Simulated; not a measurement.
# ZnGa4Si3: a trial structure relaxed, part 3 of 3

Aim: relax ZnGa4Si3 from this start, VCu3S4 type (P-43m, No. 215), and see where it ends.

DFT PBE, scalar-relativistic, plane waves, PAW. Earlier steps stand in the parts before.

## (4) Relaxing cell and atoms

input.yaml reads:

```yaml
crystal:
  lattice:
    - [5.368348808, 0.0, 0.0]
    - [0.0, 5.368348808, 0.0]
    - [0.0, 0.0, 5.368348808]
  atoms:
    - { symbol: Zn, position: [0.0, 0.0, 0.0] }
    - { symbol: Ga, position: [0.3018255867, 0.3018255867, 0.3018255867] }
    - { symbol: Ga, position: [0.3018255867, 0.6981744133, 0.6981744133] }
    - { symbol: Ga, position: [0.6981744133, 0.6981744133, 0.3018255867] }
    - { symbol: Ga, position: [0.6981744133, 0.3018255867, 0.6981744133] }
    - { symbol: Si, position: [0.5, 0.0, 0.0] }
    - { symbol: Si, position: [0.0, 0.5, 0.0] }
    - { symbol: Si, position: [0.0, 0.0, 0.5] }
basis:
  ecutwfc: 420
kpoints:
  mp_grid: { grid: [8, 8, 8] }
hamiltonian:
  xc: pbe
scf:
  occupations: { method: gaussian, width: 0.1 }
output:
  forces: true
  stress: true
  eigenvalues: true
relax:
  adjacent_minimum: "off"
  f_tol: 0.01
  max_steps: 80
  cell: { stress_tol: 0.05 }
```

Started as:

```sh
> dft run input.yaml --threads 1 --pin off --max-ram 2560MiB --backend cpu --events-out ev --progress --plain --runs-dir out
```

What it wrote:

```text
Warning: RAYON_NUM_THREADS=1 ignored (pool sized by the plan → 1); use --threads N
Engine: dft, aarch64-unknown-linux-gnu
Pseudopotentials: kind: paw
Pseudopotential: Zn, paw, valence charge 12, recommended cutoff 420 eV (normal), Zn.paw
Pseudopotential: Ga, paw, valence charge 13, recommended cutoff 420 eV (normal), Ga.paw
Pseudopotential: Si, paw, valence charge 4, recommended cutoff 420 eV (normal), Si.paw
Functional definition: PBE
  parameter kappa = 0.804
  parameter beta = 0.06672455060314922
  exchange = pbe_x(kappa = kappa, mu = beta*pi^2/3)
  correlation = pbe_c(beta = beta)
Crystal: 8 atoms, lattice volume = 154.711 Å³
Basis set: ecut = 420 eV, 2969 PW (Γ), exchange–correlation on 72×72×72 points (8 copies of the dense FFT grid, shifted against one another)
Bands: 46, of which v1, the nominal top of the filled ones, is band 38 counted from 1 (37 counted from 0)
Symmetry: 24 space group operations
Space group: P-43m (ITA 215), of the structure as read, at distance tolerance 5.4e-5 Å
k-points: 35 of 512 (time reversal used)
Non-local potential: Zn, projectors of the file, l = 0: 2, l = 1: 2, l = 2: 3, l = 3: 1
Non-local potential: Ga, projectors of the file, l = 0: 2, l = 1: 2, l = 2: 3, l = 3: 1
Non-local potential: Si, projectors of the file, l = 0: 2, l = 1: 2, l = 2: 2
PAW form: soft (Blöchl's): semilocal exchange-correlation on the pseudo side does not see the compensation charge
PAW one-centre angular grid: Zn, 590 points (default); XC on 64 Gauss nodes
PAW one-centre angular grid: Ga, 590 points (default); XC on 64 Gauss nodes
PAW one-centre angular grid: Si, 110 points (default); XC on 64 Gauss nodes
Initial density: superposition of atomic densities (neutral atoms: chi_scale 0, normalization atom), corrected by the library's trained network
Initial wavefunctions: pseudopotential atomic-orbital guess
Functional: x = pbe(κ = 0.804, μ = 0.2195149727645171), c = pbe(β = 0.06672455060314922)
SCF iter   1: F=—  HF=-20356.596849 eV  |F-HF|=—  |Δ(HF+E_count)|=         —  Δρ=3.12e-3  dr2=2.47e-2  ethr=1.77e-3  ⟨swp⟩=7.0  Hψ=6577  notcnv=0  defer=2
preconditioner: auto → Kerker (q_TF=auto, 2.423 Å⁻¹)  [metal: Δε(μ)=0.009 eV  Ē_g=12.836 eV  σ=0.100 eV  W_gap=0.05  n_scr=32 (ndim 8)  ℏωp=26.0 eV  f_vac=0.000  D(μ)=3.52/eV (n_scr^D=26)]
SCF iter   2: F=—  HF=-20356.590381 eV  |F-HF|=—  |Δ(HF+E_count)|=   6.47e-3  Δρ=2.34e-3  dr2=1.56e-2  ethr=3.25e-5  ⟨swp⟩=2.0  Hψ=2640  notcnv=0  defer=3
SCF iter   3: F=—  HF=-20356.588736 eV  |F-HF|=—  |Δ(HF+E_count)|=   1.64e-3  Δρ=1.26e-3  dr2=2.41e-3  ethr=2.05e-5  ⟨swp⟩=2.0  Hψ=2835  notcnv=0  defer=3
SCF iter   4: F=—  HF=-20356.586916 eV  |F-HF|=—  |Δ(HF+E_count)|=   1.82e-3  Δρ=6.55e-4  dr2=3.08e-4  ethr=3.17e-6  ⟨swp⟩=2.0  Hψ=2846  notcnv=0  defer=3
SCF iter   5: F=—  HF=-20356.586806 eV  |F-HF|=—  |Δ(HF+E_count)|=   1.10e-4  Δρ=2.09e-4  dr2=5.00e-5  ethr=4.05e-7  ⟨swp⟩=2.0  Hψ=2838  notcnv=0  defer=3
SCF iter   6: F=—  HF=-20356.586856 eV  |F-HF|=—  |Δ(HF+E_count)|=   5.02e-5  Δρ=1.53e-4  dr2=2.58e-5  ethr=6.58e-8  ⟨swp⟩=2.0  Hψ=2826  notcnv=0  defer=3
SCF iter   7: F=—  HF=-20356.586849 eV  |F-HF|=—  |Δ(HF+E_count)|=   6.99e-6  Δρ=6.11e-5  dr2=4.88e-6  ethr=3.39e-8  ⟨swp⟩=2.0  Hψ=1789  notcnv=0  defer=3
SCF iter   8: F=—  HF=-20356.586849 eV  |F-HF|=—  |Δ(HF+E_count)|=   5.00e-7  Δρ=1.74e-5  dr2=4.69e-7  ethr=6.42e-9  ⟨swp⟩=2.1  Hψ=2128  notcnv=0  defer=3
SCF iter   9: F=-20356.586849 eV  HF=-20356.586849 eV  |F-HF|=3.35e-8  |Δ(HF+E_count)|=   2.79e-8  Δρ=4.08e-6  dr2=2.88e-8  ethr=1.32e-10  ⟨swp⟩=10.0  Hψ=6899  notcnv=0
SCF 1 converged in 9 iterations: F = -20356.586849 eV  dr2 = 2.88e-8
relax step   1: F+E_penalty+E_count = -20356.58684872 eV  Δ(F+E_penalty+E_count) = +0.000e0 eV  max|allowed force component| = 5.644e-2 eV/Å  Δτ_max = 0.0000 Å  P = +0.054 GPa  Ω = 154.711 Å³  (9 SCF iters, dr2 threshold 1.00e-7 eV, accepted)
Crystal: 8 atoms, lattice volume = 153.780 Å³
Initial density: handed on by an earlier stage of this run
Initial wavefunctions: those handed on with the density
iter 1 solved again at ethr=2.06e-6 eV; its pass at ethr=3.10e-3 eV (dr2=1.57e-3 eV) is discarded
SCF iter   1: F=—  HF=-20356.591410 eV  |F-HF|=—  |Δ(HF+E_count)|=         —  Δρ=1.02e-3  dr2=1.55e-3  ethr=2.06e-6  ⟨swp⟩=2.0  Hψ=7319  notcnv=0
preconditioner: auto → Kerker (q_TF=auto, 2.426 Å⁻¹)  [metal: Δε(μ)=0.023 eV  Ē_g=12.842 eV  σ=0.100 eV  W_gap=0.13  n_scr=32 (ndim 8)  ℏωp=26.1 eV  f_vac=0.000  D(μ)=3.31/eV (n_scr^D=18)]
SCF iter   2: F=—  HF=-20356.591230 eV  |F-HF|=—  |Δ(HF+E_count)|=   1.80e-4  Δρ=5.53e-4  dr2=5.58e-4  ethr=2.04e-6  ⟨swp⟩=1.1  Hψ=1612  notcnv=0
SCF iter   3: F=—  HF=-20356.591172 eV  |F-HF|=—  |Δ(HF+E_count)|=   5.80e-5  Δρ=2.14e-4  dr2=5.83e-5  ethr=7.34e-7  ⟨swp⟩=2.0  Hψ=2138  notcnv=0
SCF iter   4: F=—  HF=-20356.591198 eV  |F-HF|=—  |Δ(HF+E_count)|=   2.65e-5  Δρ=8.54e-5  dr2=7.50e-6  ethr=7.67e-8  ⟨swp⟩=2.0  Hψ=2114  notcnv=0
SCF iter   5: F=—  HF=-20356.591196 eV  |F-HF|=—  |Δ(HF+E_count)|=   1.84e-6  Δρ=1.38e-5  dr2=6.89e-7  ethr=9.87e-9  ⟨swp⟩=2.8  Hψ=2988  notcnv=0
SCF iter   6: F=-20356.591196 eV  HF=-20356.591196 eV  |F-HF|=1.08e-7  |Δ(HF+E_count)|=   4.39e-8  Δρ=7.53e-6  dr2=5.77e-8  ethr=2.62e-10  ⟨swp⟩=5.5  Hψ=6880  notcnv=0
SCF 2 converged in 6 iterations: F = -20356.591196 eV  dr2 = 5.77e-8
relax step   2: F+E_penalty+E_count = -20356.59119635 eV  Δ(F+E_penalty+E_count) = -4.348e-3 eV  max|allowed force component| = 1.831e-2 eV/Å  Δτ_max = 0.0178 Å  P = +0.143 GPa  Ω = 153.780 Å³  energy of the carried Pulay correction = +2.512e-4 eV  (6 SCF iters, dr2 threshold 1.99e-7 eV, accepted)
Crystal: 8 atoms, lattice volume = 153.979 Å³
iter 1 solved again at ethr=4.31e-7 eV; its pass at ethr=3.10e-3 eV (dr2=3.28e-4 eV) is discarded
SCF iter   1: F=—  HF=-20356.591566 eV  |F-HF|=—  |Δ(HF+E_count)|=         —  Δρ=3.97e-4  dr2=3.39e-4  ethr=4.31e-7  ⟨swp⟩=2.1  Hψ=6263  notcnv=0
preconditioner: auto → Kerker (q_TF=auto, 2.425 Å⁻¹)  [metal: Δε(μ)=0.028 eV  Ē_g=12.836 eV  σ=0.100 eV  W_gap=0.16  n_scr=32 (ndim 8)  ℏωp=26.1 eV  f_vac=0.000  D(μ)=3.23/eV (n_scr^D=18)]
SCF iter   2: F=—  HF=-20356.591514 eV  |F-HF|=—  |Δ(HF+E_count)|=   5.24e-5  Δρ=2.11e-4  dr2=1.13e-4  ethr=4.31e-7  ⟨swp⟩=1.1  Hψ=1616  notcnv=0
SCF iter   3: F=—  HF=-20356.591500 eV  |F-HF|=—  |Δ(HF+E_count)|=   1.38e-5  Δρ=1.11e-4  dr2=1.20e-5  ethr=1.48e-7  ⟨swp⟩=2.1  Hψ=2244  notcnv=0
SCF iter   4: F=—  HF=-20356.591539 eV  |F-HF|=—  |Δ(HF+E_count)|=   3.91e-5  Δρ=3.64e-5  dr2=1.85e-6  ethr=1.58e-8  ⟨swp⟩=2.1  Hψ=2914  notcnv=0
SCF iter   5: F=—  HF=-20356.591539 eV  |F-HF|=—  |Δ(HF+E_count)|=   1.89e-7  Δρ=1.16e-5  dr2=2.41e-7  ethr=2.44e-9  ⟨swp⟩=2.2  Hψ=2310  notcnv=0
SCF iter   6: F=-20356.591539 eV  HF=-20356.591539 eV  |F-HF|=2.11e-8  |Δ(HF+E_count)|=   6.94e-8  Δρ=3.97e-6  dr2=4.97e-8  ethr=6.70e-11  ⟨swp⟩=4.5  Hψ=5890  notcnv=0
SCF 3 converged in 6 iterations: F = -20356.591539 eV  dr2 = 4.97e-8
relax step   3: F+E_penalty+E_count = -20356.59153916 eV  Δ(F+E_penalty+E_count) = -3.428e-4 eV  max|allowed force component| = 2.090e-3 eV/Å  Δτ_max = 0.0058 Å  P = -0.029 GPa  Ω = 153.979 Å³  energy of the carried Pulay correction = +1.975e-4 eV  (6 SCF iters, dr2 threshold 5.09e-8 eV, accepted)
Initial wavefunctions: pseudopotential atomic-orbital guess (no wavefunctions were taken with the density)
iter 1 solved again at ethr=1.10e-6 eV; its pass at ethr=3.10e-3 eV (dr2=8.36e-4 eV) is discarded
SCF iter   1: F=—  HF=-20356.591267 eV  |F-HF|=—  |Δ(HF+E_count)|=         —  Δρ=7.80e-6  dr2=1.10e-7  ethr=1.10e-6  ⟨swp⟩=2.3  Hψ=9763  notcnv=0
eigensolver tolerance schedule: the retry pair's looser diagonalisation over-reported the residual by 7632.96 of it (diagonalisation noise at an unbounded share of the residual, at the tolerance the schedule requests for it); recorded, not acted on — ethr = c·dr2/N_el stays at c = 1.0e-1
preconditioner: auto → Kerker (q_TF=auto, 2.425 Å⁻¹)  [metal: Δε(μ)=0.028 eV  Ē_g=12.832 eV  σ=0.100 eV  W_gap=0.15  n_scr=32 (ndim 8)  ℏωp=26.1 eV  f_vac=0.000  D(μ)=3.25/eV (n_scr^D=18)]
SCF iter   2: F=—  HF=-20356.591315 eV  |F-HF|=—  |Δ(HF+E_count)|=   4.81e-5  Δρ=7.91e-6  dr2=8.20e-8  ethr=1.44e-10  ⟨swp⟩=3.1  Hψ=4212  notcnv=0
SCF iter   3: F=—  HF=-20356.591315 eV  |F-HF|=—  |Δ(HF+E_count)|=   2.64e-9  Δρ=3.17e-6  dr2=1.69e-8  ethr=1.08e-10  ⟨swp⟩=2.0  Hψ=1926  notcnv=0
SCF iter   4: F=—  HF=-20356.591315 eV  |F-HF|=—  |Δ(HF+E_count)|=   3.33e-9  Δρ=1.43e-6  dr2=5.69e-9  ethr=2.22e-11  ⟨swp⟩=2.1  Hψ=2272  notcnv=0
SCF iter   5: F=—  HF=-20356.591315 eV  |F-HF|=—  |Δ(HF+E_count)|=  5.82e-11  Δρ=8.69e-7  dr2=1.45e-9  ethr=7.49e-12  ⟨swp⟩=3.0  Hψ=3269  notcnv=0
SCF iter   6: F=—  HF=-20356.591315 eV  |F-HF|=—  |Δ(HF+E_count)|=  5.31e-10  Δρ=4.64e-7  dr2=1.77e-10  ethr=1.91e-12  ⟨swp⟩=2.0  Hψ=2929  notcnv=0
SCF iter   7: F=-20356.591315 eV  HF=-20356.591315 eV  |F-HF|=1.46e-11  |Δ(HF+E_count)|=  9.46e-11  Δρ=1.48e-7  dr2=2.46e-11  ethr=1.00e-12  ⟨swp⟩=4.7  Hψ=6016  notcnv=0
SCF 4 converged in 7 iterations: F = -20356.591315 eV  dr2 = 2.46e-11
relax step   4: F+E_penalty+E_count = -20356.59131492 eV  Δ(F+E_penalty+E_count) = +2.242e-4 eV  max|allowed force component| = 2.112e-3 eV/Å  Δτ_max = 0.0000 Å  P = -0.029 GPa  Ω = 153.979 Å³  stress off target by 2.86e-2 GPa  SCF on the basis re-selected at this cell (its energy is not comparable with the rows above)  (7 SCF iters)
basis re-selected at this cell: Δ(F+E_penalty+E_count) = +2.242e-4 eV, ΔP = +0.000 GPa vs the last step (what re-selecting the basis moved, of the pressure what is left beyond the Pulay correction that the steps carried, after the strain that the cell walked since its last selection, with what the two solves' SCF thresholds leave and, on support functions, any second-order correction that the steps lacked; it is no measure of the basis error at this ecutwfc). This SCF's stress stands 2.86e-2 GPa from its target on what of the cell is left free (relax.cell.stress_tol is 5.00e-2 GPa) and its largest allowed force component is 2.11e-3 eV/Å (relax.f_tol is 1.00e-2 eV/Å): within both
SCF converged after 7 iterations
Free energy (F): -20356.591315 eV
Harris-Foulkes:  -20356.591315 eV  (|F-HF|=1.46e-11)
Internal energy: -20356.575077 eV  (E = F + TS)
E sigma→0 (E₀):  -20356.583196 eV
Entropy (-TS):   -0.016238 eV (-2.030 meV/atom)
Fermi energy:    7.850516 eV
--- Per-component energies (eV) ---
  E_band       = -168.828586
  E_kinetic    = 707.272665
  E_local      = -10117.177258  (includes V_loc(G=0)·N_el)
  E_nonlocal   = 2378.491720
  E_hartree    = 4655.278710
  E_xc         = -578.898204
  E_vxc        = -423.148406  (∫ρ·V_xc dr)
  E_paw        = -11306.614284  (= ΣΔE_a)
  E_vpaw       = -2024.823900  (= ΣTr[D̂ρ^β])
  E_aug_tail   = -0.000872  (compensation charges beyond the density's cutoff)
  E_ewald      = -6094.927553
  E_smearing   = -0.016238  (= −TS)
  E_closure    = 0.000000  (closes the sum)
  Σ components = -20356.591315   (vs F -20356.591315, Δ=0.00e0)
--- Forces (eV/Å), atoms counted from 1 ---
  atom   1  Zn    -0.00000000     0.00000000    -0.00000000
  atom   2  Ga    -0.00211166    -0.00211166    -0.00211166
  atom   3  Ga    -0.00211166     0.00211166     0.00211166
  atom   4  Ga     0.00211166     0.00211166    -0.00211166
  atom   5  Ga     0.00211166    -0.00211166     0.00211166
  atom   6  Si     0.00000000    -0.00000000     0.00000000
  atom   7  Si     0.00000000    -0.00000000     0.00000000
  atom   8  Si     0.00000000     0.00000000     0.00000000
  max |Σ_I F_I| component: 1.72e-16 eV/Å
--- Stress (GPa, compression-positive) ---
       -0.028622       0.000000      -0.000000
        0.000000      -0.028622      -0.000000
        0.000000      -0.000000      -0.028622
  P = ⅓ Tr σ = -0.0286 GPa (-0.286 kbar)
--- Band table (eV; the first three rows and the last of 35) ---
  k-point 0: bands = ["-6.7815", "-6.7815", "-6.7784", "-6.7360", "-6.7360", "-6.7360", "-6.6606", "-6.6606", "-6.6606", "-6.6187", "-6.6187", "-6.6187", "-6.6131", "-6.6131", "-6.6115", "-6.6115", "-6.6115", "-6.5910", "-6.5910", "-6.5910", "-3.2215", "-0.0160", "-0.0160", "0.5959", "0.5959", "0.5959", "1.8496", "1.8496", "1.9513", "1.9513", "1.9513", "2.4221", "6.6756", "6.6756", "6.6756", "6.8101", "6.8101", "6.8101", "8.0934", "9.3826", "9.3826", "9.6266", "9.6266", "9.6266", "11.3281", "11.3281"]
  k-point 1: bands = ["-6.7801", "-6.7774", "-6.7769", "-6.7369", "-6.7355", "-6.7355", "-6.6614", "-6.6595", "-6.6595", "-6.6224", "-6.6202", "-6.6202", "-6.6187", "-6.6109", "-6.6105", "-6.6105", "-6.6102", "-6.5919", "-6.5919", "-6.5916", "-3.1468", "-0.1298", "-0.0045", "0.5821", "0.5894", "0.5894", "1.1074", "1.8768", "1.9986", "1.9986", "2.2022", "3.2021", "6.2322", "6.3455", "6.4229", "6.4229", "6.8308", "6.8308", "8.6333", "9.5086", "9.7880", "9.8873", "9.8873", "9.8875", "10.8242", "11.0314"]
  k-point 2: bands = ["-6.7762", "-6.7744", "-6.7642", "-6.7394", "-6.7342", "-6.7342", "-6.6642", "-6.6568", "-6.6568", "-6.6336", "-6.6264", "-6.6233", "-6.6233", "-6.6097", "-6.6085", "-6.6085", "-6.6074", "-6.5945", "-6.5945", "-6.5930", "-2.9259", "-0.6028", "0.0229", "0.5397", "0.5746", "0.5746", "0.7488", "1.9496", "2.1214", "2.1214", "2.3116", "4.4265", "5.4266", "5.7559", "5.8615", "5.8615", "7.0251", "7.0251", "9.1069", "9.4096", "9.6257", "9.6257", "10.0003", "10.9426", "11.0118", "11.5998"]
  k-point 34: bands = ["-6.7736", "-6.7597", "-6.7597", "-6.7597", "-6.7338", "-6.7338", "-6.6660", "-6.6660", "-6.6660", "-6.6294", "-6.6294", "-6.6294", "-6.6146", "-6.6146", "-6.6146", "-6.6018", "-6.6018", "-6.6018", "-6.5891", "-6.5891", "-0.5658", "-0.5658", "-0.5658", "0.2959", "0.5343", "0.5343", "0.5884", "0.5884", "0.5884", "1.9191", "2.2464", "2.2464", "2.2464", "8.5950", "8.5950", "8.5950", "9.1837", "9.1837", "10.6039", "10.6039", "10.6039", "10.9487", "10.9514", "10.9514", "10.9514", "11.9977"]
--- Relaxed structure (3 steps of the walk, 3 accepted, 1 SCFs on fresh bases) ---
  F+E_penalty+E_count = -20356.59131492 eV   max|allowed force component| = 2.112e-3 eV/Å   (the final SCF, on the basis selected at the relaxed cell)
  cell:  # Å, volume = 153.9788 Å³
    - [5.35986186916745, 4.333342374871281e-34, 6.098778157226248e-33]
    - [3.6913657267422018e-34, 5.35986186916745, -4.237045877651919e-33]
    - [6.098778157226248e-33, -4.365441207277734e-33, 5.35986186916745]
  atoms:
    - { symbol: Zn, position: [2.0196194607731098e-20, 4.0392389215462586e-20, -5.049048651932826e-20] }
    - { symbol: Ga, position: [0.3043698837312012, 0.3043698837312012, 0.3043698837312012] }
    - { symbol: Ga, position: [0.3043698837312012, 0.6956301162687984, 0.6956301162687984] }
    - { symbol: Ga, position: [0.6956301162687984, 0.6956301162687984, 0.3043698837312012] }
    - { symbol: Ga, position: [0.6956301162687984, 0.3043698837312012, 0.6956301162687984] }
    - { symbol: Si, position: [0.49999999999999994, 4.0392389215462616e-20, -5.049048651932823e-20] }
    - { symbol: Si, position: [2.0196194607731654e-20, 0.49999999999999994, -5.049048651932833e-20] }
    - { symbol: Si, position: [2.0196194607731456e-20, 4.0392389215462514e-20, 0.49999999999999994] }
```

Wall time 93 s (1 thread of Arm Neoverse V2, shared host); peak memory 0.46 GiB.

The steps of the relaxation:

| step | E - E(step 1) (eV/cell) | largest force component (eV/Å) | pressure (GPa) | volume (Å³) |
| --- | --- | --- | --- | --- |
| 1 | 0.0000 | 0.0564 | 0.05 | 154.71 |
| 2 | -0.0043 | 0.0183 | 0.14 | 153.78 |
| 3 | -0.0047 | 0.0021 | -0.03 | 153.98 |
| 4 | -0.0045 | 0.0021 | -0.03 | 153.98 |

Step 1 is the start. Step 4 repeats the geometry before it on a plane-wave basis chosen anew for that cell, so its energy need not be comparable with the rows above.

|  | before | after | change |
| --- | --- | --- | --- |
| a (Å) | 5.368 | 5.360 | -0.2 % |
| b (Å) | 5.368 | 5.360 | -0.2 % |
| c (Å) | 5.368 | 5.360 | -0.2 % |
| volume (Å³/atom) | 19.34 | 19.25 | -0.5 % |
| shortest distance (Å) | 2.526 | 2.534 | +0.3 % |
| space group (0.01 Å) | P-43m | P-43m | same |

The run keeps the 24 symmetry operations of the start, so it could not have lowered the symmetry.

## (5) Changing settings: structure, basis.precision f64, eigensolver.kind davidson, spin_polarized true

input.yaml reads:

```yaml
crystal:
  lattice:
    - [5.3598618692, 0.0, 0.0]
    - [0.0, 5.3598618692, 0.0]
    - [0.0, 0.0, 5.3598618692]
  atoms:
    - { symbol: Zn, position: [0.0, 0.0, 0.0] }
    - { symbol: Ga, position: [0.3043698837, 0.3043698837, 0.3043698837] }
    - { symbol: Ga, position: [0.3043698837, 0.6956301163, 0.6956301163] }
    - { symbol: Ga, position: [0.6956301163, 0.6956301163, 0.3043698837] }
    - { symbol: Ga, position: [0.6956301163, 0.3043698837, 0.6956301163] }
    - { symbol: Si, position: [0.5, 0.0, 0.0] }
    - { symbol: Si, position: [0.0, 0.5, 0.0] }
    - { symbol: Si, position: [0.0, 0.0, 0.5] }
basis:
  ecutwfc: 420
  precision: f64
kpoints:
  mp_grid: { grid: [8, 8, 8] }
hamiltonian:
  xc: pbe
scf:
  occupations: { method: gaussian, width: 0.1 }
  eigensolver: { kind: davidson }
output:
  forces: true
  eigenvalues: true
  stress: true
magnetization:
  spin_polarized: true
```

Started as:

```sh
> dft run input.yaml --threads 1 --pin off --max-ram 2560MiB --backend cpu --events-out ev --progress --plain --runs-dir out
```

What it wrote (excerpt; [...] marks lines left out):

```text
Warning: RAYON_NUM_THREADS=1 ignored (pool sized by the plan → 1); use --threads N
[...]
Pseudopotentials: kind: paw
Pseudopotential: Zn, paw, valence charge 12, recommended cutoff 420 eV (normal), Zn.paw
Pseudopotential: Ga, paw, valence charge 13, recommended cutoff 420 eV (normal), Ga.paw
Pseudopotential: Si, paw, valence charge 4, recommended cutoff 420 eV (normal), Si.paw
Functional definition: PBE
[...]
Crystal: 8 atoms, lattice volume = 153.979 Å³
[...]
  atom   5  Ga     0.00210894    -0.00210894     0.00210894
  atom   6  Si     0.00000000    -0.00000000     0.00000000
  atom   7  Si     0.00000000     0.00000000     0.00000000
  atom   8  Si     0.00000000    -0.00000000    -0.00000000
[...]
--- Stress (GPa, compression-positive) ---
       -0.028552      -0.000000      -0.000000
        0.000000      -0.028552      -0.000000
        0.000000       0.000000      -0.028552
  P = ⅓ Tr σ = -0.0286 GPa (-0.286 kbar)
--- Band table (eV; the first three rows and the last of 70) ---
[...]
```

It took 57 s on 1 thread of Arm Neoverse V2, shared host; peak memory 0.52 GiB.

```tsv
run	ending	energy change	pressure (GPa)	gap (eV)	force (eV/Å)	cycles	time
step 4	converged	0	0.0	0.00	0.00	-	93 s
variant	converged	0.0 meV/atom	0.0	0.00	0.00	13	57 s
```


## (6) Results

What follows sums up all 3 parts. Changes of volume or cell count from the first structure of part 1.

Formation energies count from the elements, computed with the same settings in runs not shown here.

| quantity | value |
| --- | --- |
| cell | a = 5.360 Å, b = 5.360 Å, c = 5.360 Å, α = 90.00°, β = 90.00°, γ = 90.00° |
| space group | P-43m (No. 215) |
| volume | 19.25 Å³/atom |
| gap on the mesh | none (metal) |
| formation energy from the elements | +0.244 eV/atom |

In words: The space group stayed P-43m, and from the first guess the volume went from 18.54 to 19.25 Å³/atom. The formation energy of +0.24 eV/atom is positive, so the elements lie lower than this structure; another structure of the compound can lie lower.
